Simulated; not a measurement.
# Tl2Te: a trial structure relaxed

Where does Tl2Te go from the start given, MgGa2 type (P6_3/mmc, No. 194)?

Program: an electronic-structure code. Level of theory: DFT PBE, scalar-relativistic, plane waves, PAW. These are calculated values, not measurements.

1 further run of the same task is left out (it didn't finish).

**1. The system as given**

Symmetry: P6_3/mmc, No. 194, hexagonal system. The conventional cell has a = 5.143 Å, b = 5.143 Å, c = 8.269 Å, α = 90.00°, β = 90.00°, γ = 120.00°. Around Tl (site symmetry 3m) lie 4 Tl at 3.08 to 3.31 Å and 6 Te at 3.40 to 3.87 Å. Te (site symmetry -6m2) is surrounded by 12 Tl at 3.40 to 3.87 Å.

As a file:

```cif
data_structure
_symmetry_space_group_name_H-M 'P6_3/mmc'
_symmetry_Int_Tables_number 194
_cell_length_a 5.1433
_cell_length_b 5.1433
_cell_length_c 8.2685
_cell_angle_alpha 90.000
_cell_angle_beta 90.000
_cell_angle_gamma 120.000
_cell_volume 189.42
loop_
_atom_site_label
_atom_site_type_symbol
_atom_site_symmetry_multiplicity
_atom_site_Wyckoff_symbol
_atom_site_fract_x
_atom_site_fract_y
_atom_site_fract_z
_atom_site_occupancy
Tl1 Tl 4 f 0.33333 0.66667 0.45000 1
Te1 Te 2 b 0.00000 0.00000 0.25000 1
```

**2. Quick check of gap, pressure and forces**

File input.yaml:

```yaml
crystal:
  lattice:
    - [5.1432583089, 0.0, 0.0]
    - [-2.5716291545, 4.4541923538, 0.0]
    - [0.0, 0.0, 8.2685294794]
  atoms:
    - { symbol: Tl, position: [0.3333333333, 0.6666666667, 0.45] }
    - { symbol: Tl, position: [0.6666666667, 0.3333333333, 0.95] }
    - { symbol: Tl, position: [0.3333333333, 0.6666666667, 0.05] }
    - { symbol: Tl, position: [0.6666666667, 0.3333333333, 0.55] }
    - { symbol: Te, position: [0.0, 0.0, 0.25] }
    - { symbol: Te, position: [0.0, 0.0, 0.75] }
basis:
  ecutwfc: 420
kpoints:
  mp_grid: { grid: [6, 6, 2] }
hamiltonian:
  xc: pbe
scf:
  occupations: { method: gaussian, width: 0.1 }
  lower_state_search: "off"
output:
  forces: true
  stress: true
  eigenvalues: true
```

Run with:

```sh
> dft run input.yaml --threads 1 --pin off --max-ram 2560MiB --backend cpu --events-out ev --progress --plain --runs-dir out
```

Output (excerpt; [...] marks lines left out):

```text
Warning: RAYON_NUM_THREADS=1 ignored (pool sized by the plan → 1); use --threads N
[...]
Pseudopotentials: kind: paw
Pseudopotential: Tl, paw, valence charge 13, recommended cutoff 420 eV (normal), Tl.paw
Pseudopotential: Te, paw, valence charge 16, recommended cutoff 420 eV (normal), Te.paw
Functional definition: PBE
[...]
Crystal: 6 atoms, lattice volume = 189.424 Å³
Basis set: ecut = 420 eV, 3705 PW (Γ), exchange–correlation on 72×72×120 points (8 copies of the dense FFT grid, shifted against one another)
Bands: 51, of which v1, the nominal top of the filled ones, is band 42 counted from 1 (41 counted from 0)
Symmetry: 24 space group operations
Space group: P63/mmc (ITA 194), of the structure as read, at distance tolerance 5.7e-5 Å
k-points: 14 of 72
[...]
SCF iter   1: F=—  HF=-59736.963912 eV  |F-HF|=—  |Δ(HF+E_count)|=         —  Δρ=3.15e-3  dr2=6.02e-2  ethr=1.77e-3  ⟨swp⟩=8.4  Hψ=3082  notcnv=0
[...]
SCF iter   6: F=-59736.944041 eV  HF=-59736.944041 eV  |F-HF|=4.20e-9  |Δ(HF+E_count)|=   2.61e-8  Δρ=5.59e-6  dr2=4.83e-8  ethr=1.19e-10  ⟨swp⟩=9.9  Hψ=3830  notcnv=0
[...]
SCF converged after 6 iterations
Free energy (F): -59736.944041 eV
[...]
E sigma→0 (E₀):  -59736.941072 eV
Entropy (-TS):   -0.005937 eV (-0.990 meV/atom)
Fermi energy:    9.134741 eV
[...]
--- Forces (eV/Å), atoms counted from 1 ---
  atom   1  Tl     0.00000000    -0.00000000     0.01489860
  atom   2  Tl    -0.00000000    -0.00000000     0.01489860
  atom   3  Tl     0.00000000    -0.00000000    -0.01489860
  atom   4  Tl    -0.00000000    -0.00000000    -0.01489860
  atom   5  Te    -0.00000000    -0.00000000     0.00000000
  atom   6  Te     0.00000000     0.00000000     0.00000000
[...]
--- Stress (GPa, compression-positive) ---
        2.796744      -0.000000       0.000000
       -0.000000       2.796744       0.000000
        0.000000       0.000000       5.507327
  P = ⅓ Tr σ = 3.7003 GPa (37.003 kbar)
--- Band table (eV; the first three rows and the last of 14) ---
[...]
```

It took 3.9 s on 1 thread of Intel Xeon 6975P-C (Granite Rapids), shared host; peak memory 0.49 GiB.

From the probe: pressure 3.7 GPa, largest force 0.01 eV/Å, gap on this mesh 0.03 eV. By this gap the next run takes a mesh of 12×12×6.

**3. Full relaxation**

input.yaml: that of step 2 with these lines changed.

```diff
@@ -15,3 +15,3 @@
 kpoints:
-  mp_grid: { grid: [6, 6, 2] }
+  mp_grid: { grid: [12, 12, 6] }
 hamiltonian:
@@ -20,3 +20,2 @@
   occupations: { method: gaussian, width: 0.1 }
-  lower_state_search: "off"
 output:
@@ -25 +24,10 @@
   eigenvalues: true
+  write_density: true
+  write_potential: true
+  elf: true
+  volumetric_format: npy
+relax:
+  adjacent_minimum: "off"
+  f_tol: 0.01
+  max_steps: 80
+  cell: { stress_tol: 0.05 }
```

Run with:

```sh
> dft run input.yaml --threads 1 --pin off --max-ram 2560MiB --backend cpu --events-out ev --progress --plain --runs-dir out
```

Output:

```text
Warning: RAYON_NUM_THREADS=1 ignored (pool sized by the plan → 1); use --threads N
Engine: dft, x86_64-unknown-linux-gnu
[... 4 set-up lines as earlier in the session ...]
  parameter kappa = 0.804
  parameter beta = 0.06672455060314922
  exchange = pbe_x(kappa = kappa, mu = beta*pi^2/3)
  correlation = pbe_c(beta = beta)
Crystal: 6 atoms, lattice volume = 189.424 Å³
Basis set: ecut = 420 eV, 3705 PW (Γ), exchange–correlation on 72×72×120 points (8 copies of the dense FFT grid, shifted against one another)
Bands: 51, of which v1, the nominal top of the filled ones, is band 42 counted from 1 (41 counted from 0)
[... 2 set-up lines as earlier in the session ...]
k-points: 76 of 864
Non-local potential: Tl, projectors of the file, l = 0: 2, l = 1: 2, l = 2: 2, l = 3: 1
Non-local potential: Te, projectors of the file, l = 0: 2, l = 1: 2, l = 2: 2, l = 3: 2
PAW form: soft (Blöchl's): semilocal exchange-correlation on the pseudo side does not see the compensation charge
PAW one-centre angular grid: Tl, 590 points (default); XC on 64 Gauss nodes
PAW one-centre angular grid: Te, 590 points (default); XC on 64 Gauss nodes
Initial density: superposition of atomic densities (neutral atoms: chi_scale 0, normalization atom), corrected by the library's trained network
Initial wavefunctions: pseudopotential atomic-orbital guess
Functional: x = pbe(κ = 0.804, μ = 0.2195149727645171), c = pbe(β = 0.06672455060314922)
SCF iter   1: F=—  HF=-59737.013575 eV  |F-HF|=—  |Δ(HF+E_count)|=         —  Δρ=2.80e-3  dr2=4.77e-2  ethr=1.77e-3  ⟨swp⟩=8.3  Hψ=16541  notcnv=0  defer=2
preconditioner: auto → Kerker (q_TF=auto, 2.382 Å⁻¹)  [metal: Δε(μ)=0.020 eV  Ē_g=11.966 eV  σ=0.100 eV  W_gap=0.11  n_scr=36 (ndim 8)  ℏωp=21.6 eV  f_vac=0.013  D(μ)=0.40/eV (n_scr^D=0)]
SCF iter   2: F=—  HF=-59737.000918 eV  |F-HF|=—  |Δ(HF+E_count)|=   1.27e-2  Δρ=1.62e-3  dr2=1.64e-2  ethr=5.68e-5  ⟨swp⟩=1.5  Hψ=4908  notcnv=0  defer=3
SCF iter   3: F=—  HF=-59736.996941 eV  |F-HF|=—  |Δ(HF+E_count)|=   3.98e-3  Δρ=4.14e-4  dr2=6.46e-4  ethr=1.95e-5  ⟨swp⟩=2.0  Hψ=4191  notcnv=0  defer=3
SCF iter   4: F=—  HF=-59736.996885 eV  |F-HF|=—  |Δ(HF+E_count)|=   5.60e-5  Δρ=2.08e-4  dr2=1.35e-4  ethr=7.69e-7  ⟨swp⟩=2.2  Hψ=5807  notcnv=0  defer=3
SCF iter   5: F=—  HF=-59736.996884 eV  |F-HF|=—  |Δ(HF+E_count)|=   1.43e-6  Δρ=6.76e-5  dr2=1.31e-5  ethr=1.60e-7  ⟨swp⟩=2.0  Hψ=4583  notcnv=0  defer=3
SCF iter   6: F=—  HF=-59736.996827 eV  |F-HF|=—  |Δ(HF+E_count)|=   5.70e-5  Δρ=2.11e-5  dr2=1.49e-6  ethr=1.56e-8  ⟨swp⟩=2.2  Hψ=6825  notcnv=0  defer=3
SCF iter   7: F=—  HF=-59736.996827 eV  |F-HF|=—  |Δ(HF+E_count)|=   1.27e-7  Δρ=7.40e-6  dr2=2.28e-7  ethr=1.78e-9  ⟨swp⟩=2.0  Hψ=6823  notcnv=0  defer=3
SCF iter   8: F=-59736.996827 eV  HF=-59736.996827 eV  |F-HF|=4.16e-9  |Δ(HF+E_count)|=   2.30e-8  Δρ=3.14e-6  dr2=3.61e-8  ethr=1.19e-10  ⟨swp⟩=14.2  Hψ=28233  notcnv=0
SCF 1 converged in 8 iterations: F = -59736.996827 eV  dr2 = 3.61e-8
relax step   1: F+E_penalty+E_count = -59736.99682684 eV  Δ(F+E_penalty+E_count) = +0.000e0 eV  max|allowed force component| = 1.202e-2 eV/Å  Δτ_max = 0.0000 Å  P = +3.649 GPa  Ω = 189.424 Å³  (8 SCF iters, dr2 threshold 1.00e-7 eV, accepted)
[... from here on, the SCF cycles and remarks between the steps are left out ...]
relax step   2: F+E_penalty+E_count = -59737.27506617 eV  Δ(F+E_penalty+E_count) = -2.782e-1 eV  max|allowed force component| = 1.280e-1 eV/Å  Δτ_max = 0.0111 Å  P = +0.974 GPa  Ω = 205.208 Å³  energy of the carried Pulay correction = -3.309e-3 eV  (6 SCF iters, dr2 threshold 6.00e-7 eV, accepted)
relax step   3: F+E_penalty+E_count = -59737.42576666 eV  Δ(F+E_penalty+E_count) = -1.507e-1 eV  max|allowed force component| = 1.783e-1 eV/Å  Δτ_max = 0.0585 Å  P = +0.112 GPa  Ω = 213.203 Å³  energy of the carried Pulay correction = -4.828e-3 eV  (6 SCF iters, dr2 threshold 6.00e-7 eV, accepted)
relax step   4: F+E_penalty+E_count = -59737.59448978 eV  Δ(F+E_penalty+E_count) = -1.687e-1 eV  max|allowed force component| = 1.117e-1 eV/Å  Δτ_max = 0.0873 Å  P = -0.076 GPa  Ω = 216.587 Å³  energy of the carried Pulay correction = -5.442e-3 eV  (6 SCF iters, dr2 threshold 6.00e-7 eV, accepted)
relax step   5: F+E_penalty+E_count = -59737.73161762 eV  Δ(F+E_penalty+E_count) = -1.371e-1 eV  max|allowed force component| = 3.690e-2 eV/Å  Δτ_max = 0.0812 Å  P = +0.036 GPa  Ω = 216.652 Å³  energy of the carried Pulay correction = -5.454e-3 eV  (6 SCF iters, dr2 threshold 6.00e-7 eV, accepted)
relax step   6: F+E_penalty+E_count = -59737.77653009 eV  Δ(F+E_penalty+E_count) = -4.491e-2 eV  max|allowed force component| = 1.074e-1 eV/Å  Δτ_max = 0.0129 Å  P = -0.584 GPa  Ω = 216.910 Å³  energy of the carried Pulay correction = -5.500e-3 eV  (6 SCF iters, dr2 threshold 6.00e-7 eV, accepted)
relax step   7: F+E_penalty+E_count = -59737.78382654 eV  Δ(F+E_penalty+E_count) = -7.296e-3 eV  max|allowed force component| = 7.932e-2 eV/Å  Δτ_max = 0.0301 Å  P = +0.061 GPa  Ω = 213.739 Å³  energy of the carried Pulay correction = -4.926e-3 eV  (6 SCF iters, dr2 threshold 6.00e-7 eV, accepted)
relax step   8: F+E_penalty+E_count = -59737.78614009 eV  Δ(F+E_penalty+E_count) = -2.314e-3 eV  max|allowed force component| = 1.227e-2 eV/Å  Δτ_max = 0.0205 Å  P = +0.162 GPa  Ω = 212.665 Å³  energy of the carried Pulay correction = -4.729e-3 eV  (5 SCF iters, dr2 threshold 3.93e-7 eV, accepted)
relax step   9: F+E_penalty+E_count = -59737.78669960 eV  Δ(F+E_penalty+E_count) = -5.595e-4 eV  max|allowed force component| = 2.343e-3 eV/Å  Δτ_max = 0.0047 Å  P = -0.019 GPa  Ω = 213.843 Å³  energy of the carried Pulay correction = -4.945e-3 eV  (6 SCF iters, dr2 threshold 1.38e-7 eV, accepted)
relax step  10: F+E_penalty+E_count = -59737.89993412 eV  Δ(F+E_penalty+E_count) = -1.132e-1 eV  max|allowed force component| = 8.422e-3 eV/Å  Δτ_max = 0.0000 Å  P = +0.849 GPa  Ω = 213.843 Å³  stress off target by 2.35e0 GPa  SCF on the basis re-selected at this cell (its energy is not comparable with the rows above)  (8 SCF iters)
relax step  11: F+E_penalty+E_count = -59738.01139812 eV  Δ(F+E_penalty+E_count) = -1.115e-1 eV  max|allowed force component| = 2.591e-2 eV/Å  Δτ_max = 0.0307 Å  P = +0.819 GPa  Ω = 215.538 Å³  energy of the carried Pulay correction = -3.147e-4 eV  (5 SCF iters, dr2 threshold 6.00e-7 eV, accepted)
relax step  12: F+E_penalty+E_count = -59738.10075888 eV  Δ(F+E_penalty+E_count) = -8.936e-2 eV  max|allowed force component| = 2.154e-3 eV/Å  Δτ_max = 0.0353 Å  P = +0.506 GPa  Ω = 220.467 Å³  energy of the carried Pulay correction = -1.221e-3 eV  (6 SCF iters, dr2 threshold 6.00e-7 eV, accepted)
relax step  13: F+E_penalty+E_count = -59738.16402404 eV  Δ(F+E_penalty+E_count) = -6.327e-2 eV  max|allowed force component| = 8.207e-4 eV/Å  Δτ_max = 0.0275 Å  P = +0.292 GPa  Ω = 224.278 Å³  energy of the carried Pulay correction = -1.897e-3 eV  (6 SCF iters, dr2 threshold 6.00e-7 eV, accepted)
relax step  14: F+E_penalty+E_count = -59738.20017902 eV  Δ(F+E_penalty+E_count) = -3.615e-2 eV  max|allowed force component| = 7.133e-3 eV/Å  Δτ_max = 0.0269 Å  P = +0.140 GPa  Ω = 227.310 Å³  energy of the carried Pulay correction = -2.420e-3 eV  (6 SCF iters, dr2 threshold 6.00e-7 eV, accepted)
relax step  15: F+E_penalty+E_count = -59738.20527201 eV  Δ(F+E_penalty+E_count) = -5.093e-3 eV  max|allowed force component| = 7.599e-3 eV/Å  Δτ_max = 0.0122 Å  P = -0.024 GPa  Ω = 229.093 Å³  energy of the carried Pulay correction = -2.722e-3 eV  (5 SCF iters, dr2 threshold 4.87e-7 eV, accepted)
relax step  16: F+E_penalty+E_count = -59738.20538800 eV  Δ(F+E_penalty+E_count) = -1.160e-4 eV  max|allowed force component| = 7.034e-4 eV/Å  Δτ_max = 0.0003 Å  P = -0.001 GPa  Ω = 228.982 Å³  energy of the carried Pulay correction = -2.703e-3 eV  (4 SCF iters, dr2 threshold 1.41e-8 eV, accepted)
relax step  17: F+E_penalty+E_count = -59738.22581874 eV  Δ(F+E_penalty+E_count) = -2.043e-2 eV  max|allowed force component| = 3.528e-4 eV/Å  Δτ_max = 0.0000 Å  P = +0.184 GPa  Ω = 228.982 Å³  stress off target by 5.19e-1 GPa  SCF on the basis re-selected at this cell (its energy is not comparable with the rows above)  (7 SCF iters)
relax step  18: F+E_penalty+E_count = -59738.23725456 eV  Δ(F+E_penalty+E_count) = -1.144e-2 eV  max|allowed force component| = 2.424e-3 eV/Å  Δτ_max = 0.0158 Å  P = +0.104 GPa  Ω = 231.541 Å³  energy of the carried Pulay correction = -4.562e-4 eV  (5 SCF iters, dr2 threshold 6.00e-7 eV, accepted)
relax step  19: F+E_penalty+E_count = -59738.24276378 eV  Δ(F+E_penalty+E_count) = -5.509e-3 eV  max|allowed force component| = 1.570e-2 eV/Å  Δτ_max = 0.0235 Å  P = +0.065 GPa  Ω = 234.979 Å³  energy of the carried Pulay correction = -1.056e-3 eV  (6 SCF iters, dr2 threshold 2.07e-7 eV, accepted)
relax step  20: F+E_penalty+E_count = -59738.24249494 eV  Δ(F+E_penalty+E_count) = +2.688e-4 eV  max|allowed force component| = 2.951e-2 eV/Å  Δτ_max = 0.0020 Å  P = -0.054 GPa  Ω = 235.822 Å³  energy of the carried Pulay correction = -1.200e-3 eV  (5 SCF iters, dr2 threshold 3.20e-8 eV, rejected (line search))
relax step  21: F+E_penalty+E_count = -59738.24287551 eV  Δ(F+E_penalty+E_count) = -1.117e-4 eV  max|allowed force component| = 2.709e-3 eV/Å  Δτ_max = 0.0009 Å  P = +0.003 GPa  Ω = 235.768 Å³  energy of the carried Pulay correction = -1.190e-3 eV  (8 SCF iters, accepted)
relax step  22: F+E_penalty+E_count = -59738.24288962 eV  Δ(F+E_penalty+E_count) = -1.411e-5 eV  max|allowed force component| = 5.034e-4 eV/Å  Δτ_max = 0.0010 Å  P = -0.000 GPa  Ω = 235.909 Å³  energy of the carried Pulay correction = -1.214e-3 eV  (7 SCF iters, accepted)
relax step  23: F+E_penalty+E_count = -59738.24395635 eV  Δ(F+E_penalty+E_count) = -1.067e-3 eV  max|allowed force component| = 5.517e-4 eV/Å  Δτ_max = 0.0000 Å  P = -0.004 GPa  Ω = 235.909 Å³  stress off target by 6.91e-3 GPa  SCF on the basis re-selected at this cell (its energy is not comparable with the rows above)  (6 SCF iters)
basis re-selected at this cell: Δ(F+E_penalty+E_count) = -1.067e-3 eV, ΔP = -0.003 GPa vs the last step (what re-selecting the basis moved, of the pressure what is left beyond the Pulay correction that the steps carried, after the strain that the cell walked since its last selection, with what the two solves' SCF thresholds leave and, on support functions, any second-order correction that the steps lacked; it is no measure of the basis error at this ecutwfc). The dense FFT grid was sized anew with the basis: this SCF ran on 32×32×90 points, the steps before it on 32×32×81, so part of this shift can come from that change (see relax.cell in the input reference). This SCF's stress stands 6.91e-3 GPa from its target on what of the cell is left free (relax.cell.stress_tol is 5.00e-2 GPa) and its largest allowed force component is 5.52e-4 eV/Å (relax.f_tol is 1.00e-2 eV/Å): within both
SCF converged after 6 iterations
Free energy (F): -59738.243956 eV
Harris-Foulkes:  -59738.243956 eV  (|F-HF|=2.91e-11)
Internal energy: -59738.243567 eV  (E = F + TS)
E sigma→0 (E₀):  -59738.243762 eV
Entropy (-TS):   -0.000389 eV (-0.065 meV/atom)
Fermi energy:    7.070509 eV
--- Per-component energies (eV) ---
  E_band       = -731.081874
  E_kinetic    = 1689.387488
  E_local      = -7463.060138  (includes V_loc(G=0)·N_el)
  E_nonlocal   = 649.516783
  E_hartree    = 3506.580460
  E_xc         = -1170.607568
  E_vxc        = -774.653750  (∫ρ·V_xc dr)
  E_paw        = -49977.749306  (= ΣΔE_a)
  E_vpaw       = -1845.433235  (= ΣTr[D̂ρ^β])
  E_aug_tail   = -0.000220  (compensation charges beyond the density's cutoff)
  E_ewald      = -6972.311067
  E_smearing   = -0.000389  (= −TS)
  E_closure    = 0.000000  (closes the sum)
  Σ components = -59738.243956   (vs F -59738.243956, Δ=0.00e0)
--- Forces (eV/Å), atoms counted from 1 ---
  atom   1  Tl    -0.00000000    -0.00000000    -0.00055167
  atom   2  Tl     0.00000000     0.00000000    -0.00055167
  atom   3  Tl    -0.00000000    -0.00000000     0.00055167
  atom   4  Tl     0.00000000    -0.00000000     0.00055167
  atom   5  Te     0.00000000     0.00000000     0.00000000
  atom   6  Te    -0.00000000     0.00000000     0.00000000
  max |Σ_I F_I| component: 1.39e-17 eV/Å
--- Stress (GPa, compression-positive) ---
       -0.002122      -0.000000       0.000000
        0.000000      -0.002122       0.000000
        0.000000       0.000000      -0.006912
  P = ⅓ Tr σ = -0.0037 GPa (-0.037 kbar)
--- Band table (eV; the first three rows and the last of 76) ---
  k-point 0: bands = ["-29.6706", "-29.6706", "-29.6706", "-29.6706", "-29.6629", "-29.6629", "-29.6629", "-29.6629", "-29.6572", "-29.6572", "-4.8216", "-4.8216", "-4.8032", "-4.7670", "-4.7670", "-4.7433", "-4.7282", "-4.7282", "-4.7124", "-4.7124", "-4.6843", "-4.6587", "-4.6587", "-4.6509", "-4.6509", "-4.6359", "-4.6359", "-4.5971", "-4.5855", "-4.5855", "-4.5133", "-4.4525", "-0.5215", "0.6357", "1.0474", "2.5916", "5.6363", "5.6363", "5.6621", "5.6621", "5.8243", "7.1627", "7.1800", "9.6217", "9.6217", "9.6413", "9.9360", "9.9360", "10.1287", "10.5268", "10.5268"]
[... 3 lines left out ...]
--- Relaxed structure (20 steps of the walk, 19 accepted, 3 SCFs on fresh bases) ---
  F+E_penalty+E_count = -59738.24395635 eV   max|allowed force component| = 5.517e-4 eV/Å   (the final SCF, on the basis selected at the relaxed cell)
  cell:  # Å, volume = 235.9094 Å³
    - [4.625339716050831, 2.596059076116185e-11, 0.0]
    - [-2.312669858047898, 4.005661695220141, 0.0]
    - [0.0, 0.0, 12.7329029914348]
  atoms:
    - { symbol: Tl, position: [0.3333333333333333, 0.6666666666666667, 0.39690574944948165] }
    - { symbol: Tl, position: [0.6666666666666665, 0.33333333333333337, 0.8969057494494813] }
    - { symbol: Tl, position: [0.3333333333333333, 0.6666666666666667, 0.10309425055051846] }
    - { symbol: Tl, position: [0.6666666666666665, 0.33333333333333337, 0.6030942505505185] }
    - { symbol: Te, position: [6.354436854253613e-34, 7.749916619828921e-34, 0.25] }
    - { symbol: Te, position: [-7.867991736348135e-34, -1.2410075703135035e-33, 0.75] }
```

Run time: 8.7 min. Hardware: 1 thread of Intel Xeon 6975P-C (Granite Rapids), shared host; peak memory 0.92 GiB.

Relaxation path:

| step | energy from step 1 (eV/cell) | largest force component (eV/Å) | pressure (GPa) | volume (Å³) |
| --- | --- | --- | --- | --- |
| 1 | 0.0000 | 0.0120 | 3.65 | 189.42 |
| 2 | -0.2782 | 0.1280 | 0.97 | 205.21 |
| 3 | -0.4289 | 0.1783 | 0.11 | 213.20 |
| 4 | -0.5977 | 0.1117 | -0.08 | 216.59 |
| 5 | -0.7348 | 0.0369 | 0.04 | 216.65 |
| 6 | -0.7797 | 0.1074 | -0.58 | 216.91 |
| 7 | -0.7870 | 0.0793 | 0.06 | 213.74 |
| 8 | -0.7893 | 0.0123 | 0.16 | 212.66 |
| 9 | -0.7899 | 0.0023 | -0.02 | 213.84 |
| 10 | -0.9031 | 0.0084 | 0.85 | 213.84 |
| 11 | -1.0146 | 0.0259 | 0.82 | 215.54 |
| 12 | -1.1039 | 0.0022 | 0.51 | 220.47 |
| 13 | -1.1672 | 0.0008 | 0.29 | 224.28 |
| 14 | -1.2034 | 0.0071 | 0.14 | 227.31 |
| 15 | -1.2084 | 0.0076 | -0.02 | 229.09 |
| 16 | -1.2086 | 0.0007 | 0.00 | 228.98 |
| 17 | -1.2290 | 0.0004 | 0.18 | 228.98 |
| 18 | -1.2404 | 0.0024 | 0.10 | 231.54 |
| 19 | -1.2459 | 0.0157 | 0.06 | 234.98 |
| 20 | -1.2457 | 0.0295 | -0.05 | 235.82 |
| 21 | -1.2460 | 0.0027 | 0.00 | 235.77 |
| 22 | -1.2461 | 0.0005 | 0.00 | 235.91 |
| 23 | -1.2471 | 0.0006 | 0.00 | 235.91 |

Step 1 is the start. Steps 10, 17, 23 each repeat the geometry before them on a plane-wave basis chosen anew, so the energy can jump there without any move. Step 20 was tried and not accepted.

|  | before | after | change |
| --- | --- | --- | --- |
| a (Å) | 5.143 | 4.625 | -10.1 % |
| b (Å) | 5.143 | 4.625 | -10.1 % |
| c (Å) | 8.269 | 12.733 | +54.0 % |
| volume (Å³/atom) | 31.57 | 39.32 | +24.5 % |
| shortest distance (Å) | 3.082 | 3.260 | +5.8 % |
| space group (0.01 Å) | P6_3/mmc | P6_3/mmc | same |

The end holds layers, chains or molecules that no bond joins, and this functional has no dispersion term, so the space between them comes out too large.

The run keeps the 24 symmetry operations of the start, so it could not have lowered the symmetry.

Density in a lattice plane of the grid's cell (edges 4.63 and 12.73 Å, at 0.000 of the third edge), which holds Te.

Values in e/Å³, 12 rows by 6 columns:
```
 0.03  0.04  0.08  0.16  0.08  0.04
 0.51  0.27  0.10  0.08  0.10  0.27
17.55  1.41  0.14  0.04  0.14  1.41
 0.51  0.27  0.10  0.08  0.10  0.27
 0.03  0.04  0.08  0.16  0.08  0.04
 0.01  0.01  0.04  0.07  0.04  0.01
 0.03  0.04  0.08  0.16  0.08  0.04
 0.51  0.27  0.10  0.08  0.10  0.27
17.55  1.41  0.14  0.04  0.14  1.41
 0.51  0.27  0.10  0.08  0.10  0.27
 0.03  0.04  0.08  0.16  0.08  0.04
 0.01  0.01  0.04  0.07  0.04  0.01
```
Columns run along the first of these edges and rows up along the second, over one cell in 6 and 12 even steps from the bottom left corner. Atoms in the plane (fractional): Te at (0.00, 0.25), Te at (1.00, 0.75).

ELF in the same plane.

Ten even steps from '0' (0.01) to '9' (0.67):
```
00134310
43145413
99423249
37931397
02950592
37931397
99423249
43145413
00134310
00011100
00134310
43145413
99423249
37931397
02950592
37931397
99423249
43145413
00134310
00011100
```
Columns run along the first of these edges and rows up along the second, over one cell in 8 and 20 even steps from the bottom left corner. Atoms in the plane (fractional): Te at (0.00, 0.25), Te at (1.00, 0.75).

Both are smooth fields of the valence electrons: close to the nuclei they are not physical.

Maxima of ELF outside the ion cores: 0.69 beside Te, off the lines to its neighbours, 1.4 Å from Te.

[end of part 1 of 2]
